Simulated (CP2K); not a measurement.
**CHBFNS (SMILES FC1=NBS1) at GFN1-xTB**

What is the vertical singlet–triplet gap of CHBFNS at GFN1-xTB? 

The calculation is run with CP2K 2026.2.

### Step 1. The structure to begin with

CHBFNS has 6 atoms, charge 0, and is taken as a singlet. SMILES: `FC1=NBS1`. Geometry: relaxed at GFN2-xTB.

Bond lengths: F1–C2 1.299 Å, C2–N3 1.261 Å, N3–B4 1.489 Å, C2–S5 1.803 Å, B4–S5 1.838 Å, B4–H6 1.156 Å. Angles: F1–C2–N3 128.5°, F1–C2–S5 124.2°, N3–C2–S5 107.3°, C2–N3–B4 91.0°, N3–B4–S5 96.3°, C2–S5–B4 65.4°, N3–B4–H6 130.9°, S5–B4–H6 132.8°.

### Step 2. Energy and gradient at GFN1-xTB

The input, qs.inp:

```
&GLOBAL
  PROJECT_NAME qs
  RUN_TYPE ENERGY_FORCE
  PRINT_LEVEL MEDIUM
&END GLOBAL

&FORCE_EVAL
  METHOD QUICKSTEP
  &DFT
    ! Quickstep
    &QS
      METHOD XTB
      EPS_DEFAULT 1.0E-10
      &XTB
        GFN_TYPE 1
        CHECK_ATOMIC_CHARGES F
      &END XTB
    &END QS
    &POISSON
      PERIODIC NONE
      POISSON_SOLVER ANALYTIC
    &END POISSON
    ! SCF settings
    &SCF
      SCF_GUESS ATOMIC
      EPS_SCF 1.0E-07
      MAX_SCF 50
      &OT
        MINIMIZER DIIS
        PRECONDITIONER FULL_ALL
      &END OT
      &OUTER_SCF
        EPS_SCF 1.0E-07
        MAX_SCF 5
      &END OUTER_SCF
    &END SCF
    ! extra output
    &PRINT
      &MOMENTS
        PERIODIC F
        REFERENCE COM
        MAX_MOMENT 1
      &END MOMENTS
      &MO_CUBES
        NLUMO 5
        NHOMO -1
        WRITE_CUBE F
      &END MO_CUBES
      &HIRSHFELD OFF
      &END HIRSHFELD
    &END PRINT
  &END DFT
  ! atoms, cell and kinds
  &SUBSYS
    ! vacuum box
    &CELL
      ABC 18.2 19.7 17.4
      PERIODIC NONE
    &END CELL
    &COORD
      F      1.007200    -1.962540    -0.298780
      C      0.400550    -0.825630    -0.134850
      N     -0.642300    -0.580960     0.530500
      B     -0.540600     0.868360     0.206170
      S      0.958100     0.733550    -0.849080
      H     -1.182940     1.767220     0.546040
    &END COORD
    &TOPOLOGY
      &CENTER_COORDINATES
      &END CENTER_COORDINATES
    &END TOPOLOGY
  &END SUBSYS
  &PRINT
    &FORCES ON
    &END FORCES
  &END PRINT
&END FORCE_EVAL
```

Command:

```sh
$ OMP_NUM_THREADS=1 cp2k.psmp -i qs.inp -o qs.out
```

Standard output:

```text
CP2K| version string:                                       CP2K version 2026.2
[...]
 GLOBAL| Method name                                                        CP2K
[...]
 GLOBAL| Run type                                                   ENERGY_FORCE
[...]
                             - Atoms:                                          6
[...]
                             - Spherical basis functions:                     27
[...]
 Number of electrons:                                                         26
[...]
     1 OT DIIS     0.15E+00    0.0     0.21891400       -15.7405761289 -1.57E+01
[...]
    40 OT DIIS     0.15E+00    0.0     0.00000008       -16.0421054378 -3.69E-13
  *** SCF run converged in    40 steps ***
[...]
 TB_DIPOLE| Moment [Debye]         -0.16220136       1.79940780      -0.21350602
 TB_DIPOLE| Derivative [a.u.]       0.00000000       0.00000000       0.00000000
[...]
 ENERGY| Total FORCE_EVAL ( QS ) energy [hartree]            -16.042105437798877
 FORCES| Atomic forces [hartree/bohr]
 FORCES|   Atom     x               y               z               |f|
 FORCES|      1 -8.03220186E-04 -1.63465119E-03  9.48916200E-04   2.05370133E-03
 FORCES|      2  9.74625414E-03  4.97140461E-03 -8.09133863E-03   1.36078688E-02
 FORCES|      3 -3.69017837E-03 -4.72249958E-03  3.52767356E-03   6.95441582E-03
 FORCES|      4  4.32352627E-03  3.35793211E-03 -4.10015951E-03   6.83958299E-03
 FORCES|      5 -3.94586212E-03 -8.08621173E-03  4.48197977E-03   1.00521038E-02
 FORCES|      6 -5.63051973E-03  6.11402578E-03  3.23292861E-03   8.91828970E-03
 FORCES| Sum    -4.57099636E-16  2.49800181E-16  1.11455983E-16
 FORCES| Total atomic force                                       5.32693762E-16
[...]
```

Run time: 1.2 s. Hardware: 1 thread of AMD EPYC 9R45 (Zen 5), shared host; peak memory 0.2 GiB.

### Step 3. The triplet at the same level

The input, molecule.inp:

```
&GLOBAL
    PROJECT_NAME molecule
    RUN_TYPE ENERGY_FORCE
    PRINT_LEVEL MEDIUM
&END
&FORCE_EVAL
    METHOD QUICKSTEP
    &DFT
        MULTIPLICITY 3
        LSD T
        &QS
            METHOD XTB
            EPS_DEFAULT 1.0E-10
            &XTB
                GFN_TYPE 1
                CHECK_ATOMIC_CHARGES F
            &END
        &END
        ! cluster boundary conditions
        &POISSON
            PERIODIC NONE
            POISSON_SOLVER ANALYTIC
        &END
        &SCF
            SCF_GUESS ATOMIC
            EPS_SCF 1.0E-07
            MAX_SCF 40
            &OT
                MINIMIZER DIIS
                PRECONDITIONER FULL_ALL
            &END
            &OUTER_SCF
                EPS_SCF 1.0E-07
                MAX_SCF 10
            &END
        &END
        ! extra output
        &PRINT
            &MOMENTS
                PERIODIC F
                REFERENCE COM
                MAX_MOMENT 1
            &END
            &MO_CUBES
                NLUMO 5
                NHOMO -1
                WRITE_CUBE F
            &END
            &HIRSHFELD OFF
            &END
        &END
    &END
    &SUBSYS
        &CELL
            ABC 18.2 19.7 17.4
            PERIODIC NONE
        &END
        &COORD
            F      1.007200    -1.962540    -0.298780
            C      0.400550    -0.825630    -0.134850
            N     -0.642300    -0.580960     0.530500
            B     -0.540600     0.868360     0.206170
            S      0.958100     0.733550    -0.849080
            H     -1.182940     1.767220     0.546040
        &END
        &TOPOLOGY
            &CENTER_COORDINATES
            &END
        &END
    &END
    ! extra output
    &PRINT
        &FORCES ON
        &END
    &END
&END
```

Command:

```sh
$ OMP_NUM_THREADS=1 cp2k.psmp molecule.inp > molecule.out
```

Standard output:

```text
CP2K| version string:                                       CP2K version 2026.2
[...]
 GLOBAL| Method name                                                        CP2K
[...]
 GLOBAL| Run type                                                   ENERGY_FORCE
[...]
                             - Atoms:                                          6
[...]
                             - Spherical basis functions:                     27
[...]
 Number of electrons:                                                         14
[...]
     1 OT DIIS     0.15E+00    0.0     0.06455059       -15.7447894959 -1.57E+01
[...]
    20 OT DIIS     0.15E+00    0.0     0.00000010       -15.9207002507 -1.37E-09
  *** SCF run converged in    20 steps ***
[...]
 TB_DIPOLE| Moment [Debye]         -0.05538582       1.76100622      -0.31779389
 TB_DIPOLE| Derivative [a.u.]       0.00000000       0.00000000       0.00000000
[...]
 ENERGY| Total FORCE_EVAL ( QS ) energy [hartree]            -15.920700252050580
 FORCES| Atomic forces [hartree/bohr]
 FORCES|   Atom     x               y               z               |f|
 FORCES|      1  1.40408919E-02 -2.12776845E-02 -4.45606050E-03   2.58793930E-02
 FORCES|      2  7.39920210E-02 -2.73090913E-02 -3.51896683E-02   8.63650300E-02
 FORCES|      3 -3.56082280E-02  6.23124484E-02 -1.59531775E-03   7.17867130E-02
 FORCES|      4 -2.54954229E-02  1.40556479E-02  2.60590174E-02   3.90723715E-02
 FORCES|      5 -2.23705706E-02 -3.14969635E-02  1.29802720E-02   4.07552279E-02
 FORCES|      6 -4.55869148E-03  3.71564312E-03  2.20175714E-03   6.27976164E-03
 FORCES| Sum     5.20417043E-18  2.62376926E-16 -1.02782366E-16
 FORCES| Total atomic force                                       2.81838516E-16
[...]
```

Run time: 3.3 s. Hardware: 1 thread of AMD EPYC 9R45 (Zen 5), shared host; peak memory 0.2 GiB.

### Step 4. Results

At GFN1-xTB:

| quantity | value |
| --- | --- |
| singlet: total energy | -16.04211 Eh |
| singlet: dipole moment (from atomic charges alone) | 1.82 D |
| singlet: HOMO energy | -11.64 eV |
| singlet: dispersion energy | -4.73 kJ/mol |
| singlet: largest force on an atom | 0.700 eV/Å |
| triplet: total energy | -15.92070 Eh |
| triplet: dipole moment (from atomic charges alone) | 1.79 D |
| triplet: HOMO energy (highest over α and β) | -8.41 eV |
| triplet: dispersion energy | -4.73 kJ/mol |
| triplet: largest force on an atom | 4.441 eV/Å |
| vertical energy of the triplet above the singlet | 3.304 eV |

The method runs without spin polarisation, so open shells lack the exchange term that lowers high spin: such gaps come out too high and can have the wrong sign. The largest force (singlet) is 0.70 eV/Å: the shape isn't a stationary point for this species at this level. At this shape the triplet lies 3.30 eV (319 kJ/mol) above the singlet. The dipole (singlet) comes from point charges on the atoms alone, without atomic dipoles, so it is partial. The dipole (triplet) comes from point charges on the atoms alone, without atomic dipoles, so it is partial.
